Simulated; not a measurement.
# C2H8N2SSi: molecular dynamics, part 2 of 2

The plan is to follow the molecule's vibrations and see whether its bonds hold. The start is relaxed first. Runs: 136 steps of 0.25 fs at constant energy, with velocities drawn for 300 K; 200 steps of 0.5 fs under a Langevin thermostat at 700 K; 40 steps of 2 fs at constant energy, with velocities drawn for 700 K. 

RKS BLYP-D4/STO-3G.

## 11. Positions and forces

Positions (Å) and forces (eV/Å):

```xyz
14
time_fs=14.5 T=358 dE=0.4808
C    -1.467    0.064   -1.129   -2.564    0.023   -1.146
C    -0.799   -0.331    0.201    0.513   -0.020    0.492
S    -1.000    0.770    1.634   -0.874    0.175   -1.140
N    -0.093   -1.547    0.217    0.431    0.948    0.180
Si    1.655   -0.794   -0.687    1.275    0.174    0.816
N     2.320   -0.063    0.840   -1.325   -0.540   -1.447
H    -2.420   -0.676   -1.279    2.187    1.937   -0.097
H    -1.812    1.161   -1.137   -0.035   -1.361    0.381
H    -0.780    0.051   -2.028   -0.406   -0.853    0.664
H    -2.016    1.484    0.943    0.863   -0.314    0.858
H     0.344   -1.598    1.228   -0.378   -0.088   -0.318
H     1.220    0.510   -1.278   -0.356   -0.050    0.281
H     3.056   -0.597    1.357    0.142    0.426    0.337
H     2.310    0.977    1.039    0.526   -0.455    0.139
14
time_fs=28.5 T=328 dE=0.4688
C    -1.476    0.002   -1.145    2.157    0.576    1.112
C    -0.867   -0.425    0.244   -0.821    0.447   -1.008
S    -1.026    0.785    1.560   -0.751    0.196    0.710
N    -0.040   -1.531    0.221   -0.152    0.201   -0.125
Si    1.743   -0.759   -0.652   -0.331   -0.326   -0.170
N     2.261   -0.026    0.846    0.000   -0.422    0.252
H    -2.171   -0.656   -1.543   -2.360   -2.626   -0.719
H    -1.997    0.957   -1.089    0.332    0.923   -0.147
H    -0.623   -0.055   -1.848   -0.274    0.779   -0.258
H    -2.311    1.317    1.236    1.144   -0.582   -0.107
H     0.253   -1.711    1.237    0.227    0.053    0.375
H     1.014    0.482   -1.024    0.479    0.290   -0.318
H     2.823   -0.577    1.538    0.312    0.200    0.134
H     2.432    0.996    0.967    0.038    0.293    0.268
14
time_fs=43.0 T=435 dE=0.3244
C    -1.518   -0.095   -1.192   -2.461   -1.342    0.358
C    -0.953   -0.490    0.195    1.298    0.695    0.485
S    -1.040    0.772    1.531   -0.395   -0.759   -0.332
N    -0.010   -1.492    0.224    0.129   -0.415    0.286
Si    1.802   -0.728   -0.625    0.344   -0.059   -0.173
N     2.247   -0.010    0.914    0.717    0.734    1.154
H    -2.295   -0.899   -1.523    1.144    1.186    0.367
H    -2.071    0.856   -1.041    0.132    0.048   -0.628
H    -0.756   -0.027   -1.977    0.411    0.172   -0.240
H    -2.340    1.043    1.184   -0.135    0.423    0.164
H     0.318   -1.607    1.267   -0.217    0.262   -0.599
H     1.423    0.635   -1.174   -0.271   -0.380    0.130
H     2.802   -0.454    1.703   -0.314   -0.623   -0.506
H     2.466    1.014    1.068   -0.381    0.058   -0.466
14
time_fs=57.0 T=340 dE=0.4499
C    -1.654   -0.200   -1.210    1.568    0.987   -2.298
C    -0.924   -0.441    0.155    0.229   -0.391   -0.683
S    -1.060    0.718    1.494    1.665   -0.289    1.178
N     0.009   -1.493    0.208   -0.422    1.190   -0.586
Si    1.873   -0.707   -0.603    0.192   -0.073    0.338
N     2.246    0.017    0.997   -0.374   -0.014   -0.581
H    -2.305   -1.092   -1.467    0.267    0.873    0.049
H    -2.177    0.824   -1.398    0.296   -1.731    1.086
H    -0.780   -0.123   -2.014   -1.715   -0.687    1.364
H    -2.285    1.168    1.263   -1.615    0.547   -0.692
H     0.418   -1.386    1.198   -0.001   -0.250    0.627
H     1.366    0.548   -1.260   -0.145    0.072    0.368
H     2.814   -0.538    1.676    0.197   -0.304    0.170
H     2.362    1.026    1.285   -0.139    0.071   -0.338
14
time_fs=71.5 T=296 dE=0.4375
C    -1.696   -0.314   -1.255   -0.492   -0.461    2.940
C    -0.864   -0.421    0.054   -0.515    0.802    0.434
S    -1.075    0.685    1.482   -0.267   -0.268   -0.481
N     0.012   -1.432    0.167    0.927   -1.996    0.507
Si    1.944   -0.697   -0.565   -0.950    0.379    0.144
N     2.218    0.006    1.034    0.355   -1.011   -0.273
H    -2.427   -1.115   -1.278   -0.414   -1.168   -0.035
H    -2.294    0.552   -1.196   -0.990    2.267   -0.342
H    -1.124   -0.349   -2.124    1.795    0.016   -2.388
H    -2.130    1.362    0.937   -0.271    0.295   -0.031
H     0.223   -1.504    1.233    0.410    0.104   -0.374
H     1.107    0.501   -0.939    0.489    0.154   -0.530
H     2.891   -0.516    1.681   -0.450    1.014   -0.043
H     2.100    1.028    1.248    0.373   -0.128    0.473
14
time_fs=85.5 T=408 dE=0.3533
C    -1.777   -0.355   -1.244    0.332   -0.583   -0.180
C    -0.812   -0.388    0.017    0.129   -1.254    0.157
S    -1.124    0.650    1.456   -0.509    0.749   -0.753
N     0.062   -1.513    0.138   -0.092    1.453    0.160
Si    1.966   -0.674   -0.531    0.141   -0.838   -0.169
N     2.189   -0.015    1.094   -1.252    0.360   -1.510
H    -2.521   -1.217   -1.153    0.429    0.892    0.131
H    -2.362    0.631   -1.349    0.985   -1.191   -0.110
H    -1.142   -0.647   -2.154   -0.769    0.879    0.730
H    -1.899    1.623    0.771    0.520   -0.714    0.469
H     0.496   -1.379    1.156   -0.557   -0.127   -0.507
H     1.444    0.588   -1.121   -0.410    0.231    0.082
H     2.842   -0.339    1.808    0.820   -0.464    0.917
H     1.931    0.980    1.238    0.233    0.607    0.582
14
time_fs=100.0 T=449 dE=0.3886
C    -1.764   -0.414   -1.169    0.736    1.313   -2.808
C    -0.801   -0.463    0.013   -0.590    0.631    0.483
S    -1.183    0.631    1.412   -0.031    0.810   -0.768
N     0.114   -1.472    0.080    0.033   -0.880   -0.733
Si    1.983   -0.667   -0.508   -0.093    0.815    0.280
N     2.121    0.019    1.151    1.156   -0.526    1.469
H    -2.675   -1.012   -0.936   -0.121    0.290   -0.119
H    -2.002    0.678   -1.425   -0.366   -1.168    0.475
H    -1.307   -0.809   -2.160   -0.439    0.108    1.650
H    -1.594    1.748    0.612    0.222   -1.151    0.661
H     0.411   -1.454    1.086    0.600   -0.128    1.399
H     1.396    0.598   -1.088   -0.027   -0.145    0.005
H     2.736   -0.535    1.867   -0.866    0.453   -1.032
H     2.141    1.011    1.565   -0.213   -0.422   -0.962
```

On run 2: Against a set 700 K the second half averages 354 K with a spread of 53 K; 30 meV/atom has gone into potential energy, and a thermostat that acts over some 1000 fs has not made it up in 100 fs. No bond forms or breaks.

## 12. Run 3

40 steps of 2 fs at constant energy, with velocities drawn for 700 K, from the relaxed start.

File input.yaml:

```yaml
crystal:
  periodic: [false, false, false]
  atoms:
    - { symbol: C, position_ang: [-1.610302, 0.166791, -1.078808] }
    - { symbol: C, position_ang: [-0.828914, -0.279291, 0.182103] }
    - { symbol: S, position_ang: [-0.88135, 0.731787, 1.659454] }
    - { symbol: "N", position_ang: [-0.120031, -1.477411, 0.123308] }
    - { symbol: Si, position_ang: [1.697601, -0.866116, -0.681421] }
    - { symbol: "N", position_ang: [2.166614, -0.032839, 0.833132] }
    - { symbol: H, position_ang: [-2.703844, 0.014947, -0.93108] }
    - { symbol: H, position_ang: [-1.443325, 1.238358, -1.317884] }
    - { symbol: H, position_ang: [-1.289595, -0.449227, -1.942134] }
    - { symbol: H, position_ang: [-1.667155, 1.720032, 1.102859] }
    - { symbol: H, position_ang: [0.214978, -1.65396, 1.138878] }
    - { symbol: H, position_ang: [1.142846, 0.368702, -1.320681] }
    - { symbol: H, position_ang: [2.891508, -0.503944, 1.439628] }
    - { symbol: H, position_ang: [2.418169, 0.99297, 0.821346] }
basis:
  gaussian: { orbitals: STO-3G }
hamiltonian:
  xc: blyp
  dispersion: d4
md:
  timestep: 2.0
  n_steps: 40
  ensemble: nve
  temperature: 700.0
  initial_velocities: maxwell_boltzmann
  seed: 184042
```

Command:

```
> dft run input.yaml --threads 1 --pin off --max-ram 2048MiB --backend cpu --events-out ev --progress --plain --runs-dir out
```

Output, shortened:

```text
Warning: RAYON_NUM_THREADS=1 ignored (pool sized by the plan → 1); use --threads N
[...]
Functional definition: BLYP
[...]
656 factors; integrals over basis functions are off by at most 1.1e-5 eV
[...]
mean field -23614.11186481 eV, -867.8026048119 hartree, gradient 1.2e-5 eV, S^2 0.000000; 0 other end points of the search recorded, 0 dependent functions left out
[...]
reference -23614.11216053 eV, -867.8026156795 hartree; 32, 32 occupied and 14, 14 virtual orbitals, 656 factors
[...]
Atom 9 at    -1.358965     1.943134     0.945909 Å, force    -0.084602    -0.165923    -0.150019 eV/Å
Atom 10 at     0.459064    -1.483081     1.031693 Å, force    -0.570796    -0.534147    -0.452809 eV/Å
Atom 11 at     1.047632     0.621294    -0.955231 Å, force     0.431887    -0.124561    -0.062125 eV/Å
Atom 12 at     2.854449    -0.940476     1.491853 Å, force    -0.486819    -0.242967    -0.610673 eV/Å
Atom 13 at     2.428344     0.614626     1.304742 Å, force    -0.343617     0.720948    -0.263141 eV/Å
Dipole moment:    -0.001076     0.461758     0.274793 e Å
```

Wall time 2.5 min (1 thread of Arm Neoverse V1, shared host); peak memory 0.1 GiB.

## 13. Frames and traces

The trajectory, every 3 steps (energies from step 0):

```tsv
time (fs)	T (K)	potential energy change (meV/atom)	total energy change (meV/atom)
0.0	700	0.0	0.00
6.0	365	43.5	6.39
12.0	355	47.9	9.67
18.0	333	53.4	12.74
24.0	284	58.3	12.13
30.0	413	38.9	7.10
36.0	434	40.4	10.94
42.0	329	54.1	12.99
48.0	339	55.0	15.00
54.0	377	46.6	10.76
60.0	336	48.4	8.08
66.0	311	53.2	10.03
72.0	279	60.9	14.19
78.0	252	66.9	17.35
80.0	416	44.6	13.13
```

time (fs), T (K) and a bar:
```
      0.0        700 ##############################
      4.0        401 #############
      6.0        365 ###########
     10.0        457 ################
     14.0        374 ###########
     18.0        333 #########
     20.0        413 #############
     24.0        284 ######
     28.0        282 ######
     32.0        280 ######
     34.0        427 ##############
     38.0        369 ###########
     42.0        329 ########
     46.0        467 ################
     48.0        339 #########
     52.0        269 #####
     56.0        398 ############
     60.0        336 #########
     62.0        182 
     66.0        311 #######
     70.0        371 ###########
     74.0        363 ##########
     76.0        338 #########
     80.0        416 ##############
```

## 14. Snapshots as a file

Positions (Å) and forces (eV/Å):

```xyz
14
time_fs=12.0 T=355 dE=0.6710
C    -1.660    0.182   -1.075   -3.184    1.261   -0.514
C    -0.897   -0.296    0.159    0.628    0.133    0.075
S    -0.842    0.719    1.603   -0.183    0.498    0.810
N    -0.124   -1.473    0.183    0.590    0.701    0.764
Si    1.696   -0.847   -0.687   -0.260    0.815    0.528
N     2.209   -0.054    0.909   -1.082   -2.752   -1.184
H    -2.805   -0.215   -1.027    2.464    0.972   -0.084
H    -1.728    1.392   -1.188    0.385   -3.045    0.270
H    -1.214   -0.287   -1.976    0.012    0.246   -0.165
H    -1.799    1.642    1.228    0.038   -0.029   -0.146
H     0.323   -1.355    1.202   -0.409   -0.733   -0.700
H     1.036    0.400   -1.232    0.325   -0.074   -0.024
H     2.958   -0.683    1.349   -0.106    1.154    0.159
H     2.458    0.949    0.934    0.780    0.853    0.212
14
time_fs=22.0 T=259 dE=0.8666
C    -1.746    0.151   -1.110   -1.017    1.933    0.214
C    -0.887   -0.314    0.169   -0.975    0.585   -0.695
S    -0.816    0.725    1.578   -0.414    0.947    1.180
N    -0.108   -1.434    0.224    0.715   -1.657   -0.667
Si    1.690   -0.813   -0.677    0.121   -0.287   -0.050
N     2.206   -0.134    0.925    0.295    2.868   -0.268
H    -2.868   -0.308   -1.204    2.795    0.952    0.507
H    -1.819    1.357   -1.014   -0.231   -2.853   -0.297
H    -1.192   -0.011   -2.080   -0.322   -0.376    0.630
H    -1.862    1.557    1.236    0.004    0.077   -0.042
H     0.240   -1.590    1.262   -0.325    0.628   -0.860
H     1.151    0.498   -1.225    0.007   -0.267    0.317
H     3.026   -0.533    1.425    0.525   -1.498    0.332
H     2.594    0.902    0.905   -1.178   -1.051   -0.302
14
time_fs=34.0 T=427 dE=0.5644
C    -1.749    0.131   -1.081   -1.202   -1.612   -2.020
C    -0.914   -0.311    0.134    1.152    0.204    0.781
S    -0.802    0.764    1.585   -0.431   -0.092   -0.093
N    -0.085   -1.467    0.160   -1.234    0.677   -0.311
Si    1.688   -0.791   -0.660   -0.149    0.005   -0.463
N     2.211   -0.176    0.928    0.238    0.366    0.103
H    -2.686   -0.593   -1.128    1.542    1.280   -0.085
H    -2.176    1.184   -0.992    0.767   -0.887   -0.214
H    -1.164   -0.047   -2.106   -1.147    0.622    2.129
H    -1.885    1.549    1.245    0.021    0.123    0.011
H     0.179   -1.459    1.212    0.491   -0.347   -0.099
H     1.168    0.569   -1.039   -0.111   -0.184   -0.245
H     2.936   -0.804    1.417   -0.234    1.078   -0.091
H     2.510    0.864    0.902    0.299   -1.235    0.596
14
time_fs=46.0 T=467 dE=0.4731
C    -1.768    0.029   -1.057    3.525    0.251   -0.147
C    -0.856   -0.277    0.169   -0.092   -0.248   -0.155
S    -0.807    0.805    1.595    0.105   -0.102    0.390
N    -0.136   -1.470    0.064    0.220    0.155   -0.425
Si    1.685   -0.774   -0.666    0.133    0.145   -0.415
N     2.220   -0.203    0.954   -0.442   -2.873   -0.187
H    -2.487   -0.731   -1.165   -1.821   -1.755   -0.393
H    -2.211    0.984   -0.989   -1.214    1.966    0.289
H    -1.101    0.063   -1.959   -0.451   -0.301    0.221
H    -1.842    1.644    1.231    0.042   -0.092   -0.253
H     0.410   -1.577    0.974   -0.355   -0.152    1.242
H     1.081    0.517   -1.092    0.197    0.367   -0.074
H     2.837   -0.912    1.485   -0.443    0.852   -0.398
H     2.562    0.727    1.173    0.596    1.787    0.306
14
time_fs=58.0 T=275 dE=0.8614
C    -1.748   -0.043   -1.040   -1.381    2.215    3.877
C    -0.812   -0.261    0.184   -0.557   -0.388   -0.613
S    -0.812    0.842    1.617   -0.197   -0.389   -0.448
N    -0.138   -1.470    0.017   -0.038   -0.218    0.672
Si    1.683   -0.746   -0.691    0.595   -0.796    1.009
N     2.209   -0.269    0.968   -0.060    3.033   -0.048
H    -2.405   -0.849   -1.198   -1.513   -2.232    0.202
H    -2.397    0.844   -0.943    0.118    0.372    0.034
H    -1.233    0.022   -1.907    2.830    0.620   -4.055
H    -1.720    1.674    0.999    0.045    0.177    0.219
H     0.051   -1.823    1.026    0.848    0.168   -0.207
H     1.259    0.595   -1.150   -0.347    0.339    0.164
H     2.783   -0.841    1.598    0.575   -1.544    0.351
H     2.525    0.740    1.303   -0.915   -1.354   -1.157
14
time_fs=68.0 T=296 dE=0.8212
C    -1.758   -0.038   -1.042   -1.345    0.727    4.399
C    -0.807   -0.287    0.162   -0.006    1.216    1.160
S    -0.821    0.861    1.625    0.090   -0.997   -0.907
N    -0.127   -1.486    0.016    0.385   -0.491    0.766
Si    1.695   -0.734   -0.684    0.027   -0.025   -0.289
N     2.182   -0.298    0.953    0.292   -0.943    0.130
H    -2.270   -0.965   -1.023   -1.669   -1.559   -0.747
H    -2.464    0.800   -0.951   -0.047    0.215    0.269
H    -1.241    0.046   -1.902    2.641    0.412   -4.403
H    -1.557    1.825    0.971   -0.004   -0.029   -0.001
H     0.257   -1.798    0.999   -0.220    0.566   -0.497
H     1.255    0.674   -0.967   -0.249   -0.172   -0.210
H     2.764   -1.024    1.512   -0.433    1.629   -0.341
H     2.373    0.722    1.150    0.538   -0.549    0.672
14
time_fs=80.0 T=416 dE=0.6243
C    -1.782   -0.052   -1.025    0.031    0.422   -2.492
C    -0.810   -0.263    0.187   -0.316   -1.587   -1.462
S    -0.829    0.851    1.606    0.183   -0.442   -0.017
N    -0.097   -1.503    0.059    0.398    1.355    1.966
Si    1.704   -0.722   -0.696   -0.760    0.191   -1.198
N     2.157   -0.335    0.953    1.180   -0.206    1.755
H    -2.530   -0.893   -1.329    1.415    0.815    1.104
H    -2.394    0.852   -0.868   -0.252    0.293    0.085
H    -1.178    0.166   -2.015   -0.826   -0.495    1.797
H    -1.359    1.943    0.946   -0.085   -0.166   -0.150
H     0.459   -1.483    1.032   -0.571   -0.534   -0.453
H     1.048    0.621   -0.955    0.432   -0.125   -0.062
H     2.854   -0.941    1.492   -0.487   -0.243   -0.611
H     2.428    0.615    1.305   -0.344    0.721   -0.263
```

On run 3: The temperature starts at 700 K and averages 339 K in the second half, where it ranges from 182 to 467 K. About half is expected from a start at a minimum: kinetic energy passes into potential energy until both shares match. The total energy strays from its start by at most 17.35 meV/atom, 43 % of the mean kinetic energy, which is poor: the step of 2 fs is too long for the fastest motion. The bonding pattern survives the run.

## 15. Outcome

What follows sums up all 2 parts.

| quantity | value |
| --- | --- |
| relaxation of the start | 24 moves, 4.399 eV lower |
| run 1: length | 136 steps of 0.25 fs |
| run 1: temperature, first and last step | 300 and 188 K |
| run 1: temperature, second half | mean 145 K, from 78 to 200 K |
| run 1: potential energy, second half | +17 meV/atom from this run's first step |
| run 1: largest change of the total energy | 0.02 meV/atom |
| run 1: bonds formed or broken | 0 |
| run 2: length | 200 steps of 0.5 fs |
| run 2: temperature, first and last step | 650 and 449 K |
| run 2: temperature, second half | mean 354 K, from 230 to 483 K |
| run 2: potential energy, second half | +30 meV/atom from this run's first step |
| run 2: bonds formed or broken | 0 |
| run 3: length | 40 steps of 2 fs |
| run 3: temperature, first and last step | 700 and 416 K |
| run 3: temperature, second half | mean 339 K, from 182 to 467 K |
| run 3: potential energy, second half | +52 meV/atom from this run's first step |
| run 3: largest change of the total energy | 17.35 meV/atom |
| run 3: bonds formed or broken | 0 |

In words: Mean temperatures of the second halves: 145 K, 354 K, 339 K. No bond formed or broke in any run. A run of 80 fs with 14 atoms shows the motion but fixes no equilibrium value. The nuclei move classically, without zero-point motion, which matters most for hydrogen. In so small a basis the energies are only a sketch.
